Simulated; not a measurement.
# CsBe: one candidate structure, part 2 of 3

Where does CsBe go from the start given, nickel arsenide type (P6_3/mmc, No. 194)?

DFT PBE, scalar-relativistic, plane waves, PAW.

## (4) Full relaxation

input.yaml

```yaml
crystal:
  lattice:
    - [4.932126776, 0.0, 0.0]
    - [-2.466063388, 4.2713470827, 0.0]
    - [0.0, 0.0, 9.8265667248]
  atoms:
    - { symbol: Cs, position: [0.0, 0.0, 0.0] }
    - { symbol: Cs, position: [0.0, 0.0, 0.5] }
    - { symbol: Be, position: [0.3333333333, 0.6666666667, 0.25] }
    - { symbol: Be, position: [0.6666666667, 0.3333333333, 0.75] }
basis:
  ecutwfc: 420
kpoints:
  mp_grid: { grid: [12, 12, 6] }
hamiltonian:
  xc: pbe
scf:
  occupations: { method: gaussian, width: 0.1 }
output:
  forces: true
  stress: true
  eigenvalues: true
relax:
  adjacent_minimum: "off"
  f_tol: 0.01
  max_steps: 80
  cell: { stress_tol: 0.05 }
```

Run with:

```console
> dft run input.yaml --threads 1 --pin off --max-ram 2560MiB --backend cpu --events-out ev --progress --plain --runs-dir out
```

Standard output, cut to the lines that bear on the results:

```text
Warning: RAYON_NUM_THREADS=1 ignored (pool sized by the plan → 1); use --threads N
[...]
Pseudopotentials: kind: paw
Pseudopotential: Cs, paw, valence charge 9, recommended cutoff 420 eV (normal), Cs.paw
Pseudopotential: Be, paw, valence charge 2, recommended cutoff 420 eV (normal), Be.paw
Functional definition: PBE
[...]
Crystal: 4 atoms, lattice volume = 207.015 Å³
[...]
  cell:  # Å, volume = 204.4798 Å³
    - [4.868159165117424, 0.0, 0.0]
    - [-2.434079582558712, 4.215949506657733, 0.0]
    - [0.0, 0.0, 9.963003114318203]
  atoms:
    - { symbol: Cs, position: [-2.6891364344079696e-34, -4.321079106041876e-35, -2.296783013626489e-37] }
    - { symbol: Cs, position: [-2.3885396270311436e-34, 1.690857041494649e-35, 0.5] }
    - { symbol: Be, position: [0.3333333333333333, 0.6666666666666666, 0.25] }
    - { symbol: Be, position: [0.6666666666666666, 0.3333333333333333, 0.75] }
```

It took 49 s on 1 thread of Arm Neoverse V2, shared host; peak memory 0.56 GiB.

Relaxation path:

| step | E - E(step 1) (eV/cell) | largest force component (eV/Å) | pressure (GPa) | volume (Å³) |
| --- | --- | --- | --- | --- |
| 1 | 0.0000 | 0.0000 | -0.02 | 207.01 |
| 2 | -0.0004 | 0.0000 | -0.02 | 206.68 |
| 3 | -0.0014 | 0.0000 | 0.00 | 204.48 |
| 4 | -0.0014 | 0.0000 | 0.00 | 204.48 |

Step 1 is the start. Step 4 repeats the geometry before it on a plane-wave basis chosen anew for that cell, so its energy need not be comparable with the rows above.

|  | before | after | change |
| --- | --- | --- | --- |
| a (Å) | 4.932 | 4.868 | -1.3 % |
| b (Å) | 4.932 | 4.868 | -1.3 % |
| c (Å) | 9.827 | 9.963 | +1.4 % |
| volume (Å³/atom) | 51.75 | 51.12 | -1.2 % |
| shortest distance (Å) | 3.761 | 3.755 | -0.1 % |
| space group (0.01 Å) | P6_3/mmc | P6_3/mmc | same |

The run keeps the 24 symmetry operations of the start, so it could not have lowered the symmetry.

## (5) Reference for the rattle test

input.yaml

```yaml
crystal:
  lattice:
    - [4.8681591651, 0.0, 0.0]
    - [-2.4340795826, 4.2159495067, 0.0]
    - [0.0, 0.0, 19.9260062286]
  atoms:
    - { symbol: Cs, position: [0.0, 0.0, 0.5] }
    - { symbol: Cs, position: [0.0, 0.0, 0.0] }
    - { symbol: Cs, position: [0.0, 0.0, 0.25] }
    - { symbol: Cs, position: [0.0, 0.0, 0.75] }
    - { symbol: Be, position: [0.3333333333, 0.6666666667, 0.125] }
    - { symbol: Be, position: [0.3333333333, 0.6666666667, 0.625] }
    - { symbol: Be, position: [0.6666666667, 0.3333333333, 0.375] }
    - { symbol: Be, position: [0.6666666667, 0.3333333333, 0.875] }
basis:
  ecutwfc: 420
kpoints:
  mp_grid: { grid: [6, 6, 2] }
hamiltonian:
  xc: pbe
scf:
  occupations: { method: gaussian, width: 0.1 }
output:
  forces: true
  stress: true
  eigenvalues: true
```

Run with:

```console
> dft run input.yaml --threads 1 --pin off --max-ram 2560MiB --backend cpu --events-out ev --progress --plain --runs-dir out
```

Standard output, cut to the lines that bear on the results:

```text
[...]
SCF converged after 7 iterations
Free energy (F): -23043.173535 eV
[...]
E sigma→0 (E₀):  -23043.136008 eV
Entropy (-TS):   -0.075055 eV (-9.382 meV/atom)
Fermi energy:    2.919730 eV
[...]
--- Forces (eV/Å), atoms counted from 1 ---
  atom   1  Cs    -0.00000000     0.00000000    -0.00000000
  atom   2  Cs    -0.00000000     0.00000000    -0.00000000
  atom   3  Cs    -0.00000000    -0.00000000     0.00000000
[...]
  atom   5  Be    -0.00000000     0.00000000    -0.00000000
  atom   6  Be    -0.00000000     0.00000000    -0.00000000
  atom   7  Be    -0.00000000    -0.00000000     0.00000000
  atom   8  Be    -0.00000000    -0.00000000     0.00000000
[...]
--- Stress (GPa, compression-positive) ---
       -0.004408       0.000000       0.000000
       -0.000000      -0.004408       0.000000
        0.000000       0.000000      -0.062811
  P = ⅓ Tr σ = -0.0239 GPa (-0.239 kbar)
--- Band table (eV; the first three rows and the last of 14) ---
[...]
```

Run time: 9.3 s. Hardware: 1 thread of Arm Neoverse V2, shared host; peak memory 0.57 GiB.

The cell is 2 times the relaxed one, so that distortions of longer period can show.

(Continued in part 3 of 3.)
